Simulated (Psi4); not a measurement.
# BHLYP/cc-pVDZ run of GeSiH6 (SMILES [SiH3][GeH3])

What is the vertical singlet–triplet gap of GeSiH6 at BHLYP/cc-pVDZ? Input form: a Python script.

The calculation is run with Psi4 1.11.

### Step 1. The structure to begin with

GeSiH6: 8 atoms, total charge 0, spin state singlet. SMILES: `[SiH3][GeH3]`. Geometry: relaxed at PBE0-D4/def2-TZVP.

Bond lengths: Si1–Ge2 2.378 Å, Si1–H3 1.487 Å, Si1–H4 1.487 Å, Si1–H5 1.487 Å, Ge2–H6 1.538 Å, Ge2–H7 1.538 Å, Ge2–H8 1.538 Å. Some angles: Si1–Ge2–H6 110.6°, Si1–Ge2–H7 110.6°, Si1–Ge2–H8 110.6°, Ge2–Si1–H3 110.1°, Ge2–Si1–H4 110.1°, Ge2–Si1–H5 110.1°, H6–Ge2–H7 108.3°, H6–Ge2–H8 108.3°, H7–Ge2–H8 108.3°, H3–Si1–H4 108.8°.

### Step 2. The energy at BHLYP/cc-pVDZ

geh6si.xyz

```xyz
8
GeH6Si
Si    -0.516700     0.386500    -1.010200
Ge     0.529700    -0.393800     0.977400
H     -1.894900     0.857200    -0.710900
H     -0.590800    -0.708400    -2.013300
H      0.260800     1.514500    -1.587400
H      0.619100     0.733600     2.019400
H      1.954300    -0.890500     0.679100
H     -0.269300    -1.556200     1.590100
```

job.py

```python
import psi4

psi4.set_memory('2200 MB')
psi4.set_num_threads(1)
psi4.core.set_output_file('run.log', False)

with open('geh6si.xyz') as f:
    atoms = ''.join(f.readlines()[2:])
mol = psi4.geometry('0 1\n' + atoms + 'symmetry c1\nno_reorient\nno_com')

options = {'basis': 'cc-pVDZ', 'puream': True, 'e_convergence': 1e-09, 'd_convergence': 1e-08, 'scf_type': 'pk', 'dft_radial_points': 99, 'dft_spherical_points': 590}
psi4.set_options(options)

e, wfn = psi4.energy('bhhlyp', return_wfn=True)
psi4.oeprop(wfn, 'QUADRUPOLE', 'LOWDIN_CHARGES', 'MULLIKEN_CHARGES')
print(f'bhhlyp energy: {e:.10f} Eh')
```

Started as:

```bash
python job.py
```

run.log:

```text
[...]
  Running in c1 symmetry.
[...]
  Nuclear repulsion =  172.848354194366692
[...]
  Multiplicity = 1
[...]
  Nalpha       = 26
  Nbeta        = 26
[...]
    Number of basis functions: 75
[...]
   @RKS iter   1: -2369.27225483398433   -3.23207e+00   1.54770e-02 ADIIS/DIIS
[...]
   @RKS iter   9: -2370.02617253664584   -5.45697e-11   6.29196e-09 DIIS
[...]
    Orbital Energies [Eh]
    ---------------------
    Doubly Occupied:
       1A   -401.266815     2A    -67.158056     3A    -50.721559
       4A    -45.078532     5A    -45.078396     6A    -45.078396
       7A     -6.607209     8A     -5.616652     9A     -4.703437
      10A     -4.703437    11A     -4.703400    12A     -3.879697
      13A     -3.879478    14A     -3.879478    15A     -1.389475
      16A     -1.389474    17A     -1.388288    18A     -1.386441
      19A     -1.386440    20A     -0.657447    21A     -0.585962
      22A     -0.418952    23A     -0.418929    24A     -0.389228
      25A     -0.389205    26A     -0.339902
[...]
  @RKS Final Energy: -2370.02617253664584
   => Energetics <=
    Nuclear Repulsion Energy =            172.8483541943666921
    One-Electron Energy =               -3643.7616034766519988
    Two-Electron Energy =                1153.1092775126635388
    DFT Exchange-Correlation Energy =     -52.2222007670233666
    Empirical Dispersion Energy =           0.0000000000000000
    VV10 Nonlocal Energy =                  0.0000000000000000
    Total Energy =                      -2370.0261725366453902
[...]
 Multipole Moments:
 ------------------------------------------------------------------------------------
     Multipole            Electronic (a.u.)      Nuclear  (a.u.)        Total (a.u.)
 ------------------------------------------------------------------------------------
 L = 1.  Multiply by 2.5417464519 to convert [e a0] to [Debye]
 Dipole X            :        -18.5326620           18.5113792           -0.0212828
 Dipole Y            :         13.6978651          -13.6823730            0.0154921
 Dipole Z            :        -32.3753778           32.3351037           -0.0402740
 Magnitude           :                                                    0.0481140
 L = 2.  Multiply by 1.3450342976 to convert [e a0^2] to [Debye ang]
 Quadrupole XX       :       -101.6210993           74.9892704          -26.6318289
 Quadrupole XY       :         39.9366840          -39.8130265            0.1236575
[...]
  Mulliken Charges: (a.u.)
   Center  Symbol    Alpha    Beta     Spin     Total
       1    SI     6.89113  6.89113  0.00000  0.21774
       2    GE    15.90357 15.90357  0.00000  0.19287
       3     H     0.53468  0.53468  0.00000 -0.06937
       4     H     0.53467  0.53467  0.00000 -0.06933
       5     H     0.53468  0.53468  0.00000 -0.06935
       6     H     0.53376  0.53376  0.00000 -0.06753
       7     H     0.53377  0.53377  0.00000 -0.06754
       8     H     0.53374  0.53374  0.00000 -0.06749
   Total alpha = 26.00000, Total beta = 26.00000, Total charge = -0.00000
[...]
```

Standard output:

```text
bhhlyp energy: -2370.0261725366 Eh
```

It took 27 s on 1 thread of Intel Xeon Platinum 8259CL at 2.50GHz (Skylake/Cascade Lake), shared host; peak memory 1.4 GiB.

### Step 3. The triplet: energy and forces at UBHLYP/cc-pVDZ

calc.py

```python
import psi4

psi4.set_memory('2200 MB')
psi4.set_num_threads(1)
psi4.core.set_output_file('output.dat', False)

geom = psi4.geometry("""
0 3
Si    -0.516700     0.386500    -1.010200
Ge     0.529700    -0.393800     0.977400
H     -1.894900     0.857200    -0.710900
H     -0.590800    -0.708400    -2.013300
H      0.260800     1.514500    -1.587400
H      0.619100     0.733600     2.019400
H      1.954300    -0.890500     0.679100
H     -0.269300    -1.556200     1.590100
units angstrom
symmetry c1
no_reorient
no_com
""")

psi4.set_options({
    'basis': 'cc-pVDZ',
    'reference': 'uks',
    'puream': True,
    'e_convergence': 1e-09,
    'd_convergence': 1e-08,
    'scf_type': 'pk',
    'dft_radial_points': 99,
    'dft_spherical_points': 590,
    'maxiter': 100,
})

E, wfn = psi4.gradient('bhhlyp', return_wfn=True)
psi4.oeprop(wfn, 'MAYER_INDICES', 'DIPOLE', 'MULLIKEN_CHARGES', title='BHHLYP')
print('gradient / Eh bohr^-1')
print(E.np.round(6))
print(f'energy = {wfn.energy():.10f} Eh')
```

Started as:

```bash
python calc.py
```

output.dat, cut to the lines that bear on the results:

```text
[...]
  Running in c1 symmetry.
[...]
  Nuclear repulsion =  172.848354194366692
[...]
  Multiplicity = 3
[...]
  Nalpha       = 27
  Nbeta        = 25
[...]
    Number of basis functions: 75
[...]
   @UKS iter   1: -2368.82331667560948   -2.78313e+00   1.59980e-02 ADIIS/DIIS
[...]
   @UKS iter  30: -2369.76494827290480    7.54881e-11   5.30257e-09 DIIS
[...]
   @S^2 Observed:                2.003440585E+00
[...]
  @UKS Final Energy: -2369.76494827290480
   => Energetics <=
    Nuclear Repulsion Energy =            172.8483541943666921
    One-Electron Energy =               -3642.5549871151315529
    Two-Electron Energy =                1152.1471532760483569
    DFT Exchange-Correlation Energy =     -52.2054686281874609
    Empirical Dispersion Energy =           0.0000000000000000
    VV10 Nonlocal Energy =                  0.0000000000000000
    Total Energy =                      -2369.7649482729043484
  UHF NO Occupations:
  HONO-2 :   25  A 1.9989452
  HONO-1 :   26  A 1.0000000
[...]
  -Total Gradient:
     Atom            X                  Y                   Z
    ------   -----------------  -----------------  -----------------
       1        0.063671391481    -0.047047952154     0.119357188621
       2       -0.057528533178     0.042626128731    -0.108093219117
       3        0.000646862029     0.000977010140    -0.006498025184
       4       -0.003087670571     0.005239724562    -0.003468736283
       5       -0.005353212088    -0.000494937638    -0.004639555702
       6        0.001478082718    -0.006975651410    -0.001750201053
       7       -0.005686653213     0.001332191153     0.004666172379
       8        0.005859402361     0.004343864524     0.000425476497
[...]
 Multipole Moments:
 ------------------------------------------------------------------------------------
     Multipole            Electronic (a.u.)      Nuclear  (a.u.)        Total (a.u.)
[...]
```

Standard output:

```text
gradient / Eh bohr^-1
[[ 0.063671 -0.047048  0.119357]
 [-0.057529  0.042626 -0.108093]
 [ 0.000647  0.000977 -0.006498]
 [-0.003088  0.00524  -0.003469]
 [-0.005353 -0.000495 -0.00464 ]
 [ 0.001478 -0.006976 -0.00175 ]
 [-0.005687  0.001332  0.004666]
 [ 0.005859  0.004344  0.000425]]
energy = -2369.7649482729 Eh
```

Run time: 2.1 min. Hardware: 1 thread of Intel Xeon Platinum 8259CL at 2.50GHz (Skylake/Cascade Lake), shared host; peak memory 1.4 GiB.

### Step 4. Outcome

At BHLYP/cc-pVDZ:

| quantity | value |
| --- | --- |
| singlet: total energy | -2370.02617 Eh |
| singlet: dipole moment | 0.12 D |
| singlet: HOMO energy | -9.25 eV |
| singlet: LUMO energy | 1.59 eV |
| singlet: HOMO–LUMO gap | 10.84 eV |
| triplet: total energy | -2369.76495 Eh |
| triplet: dipole moment | 0.27 D |
| triplet: HOMO energy (highest over α and β) | -2.25 eV |
| triplet: ⟨S²⟩ | 2.003 |
| triplet: largest force on an atom | 7.365 eV/Å |
| vertical energy of the triplet above the singlet | 7.108 eV |

At this shape the triplet lies 7.11 eV (164 kcal/mol) above the singlet. With no_com the log's rotational constants are taken about the origin, not the centre of mass, so they aren't the molecule's. Mulliken charges (singlet) run from -0.07 on H3 to +0.22 on Si1.
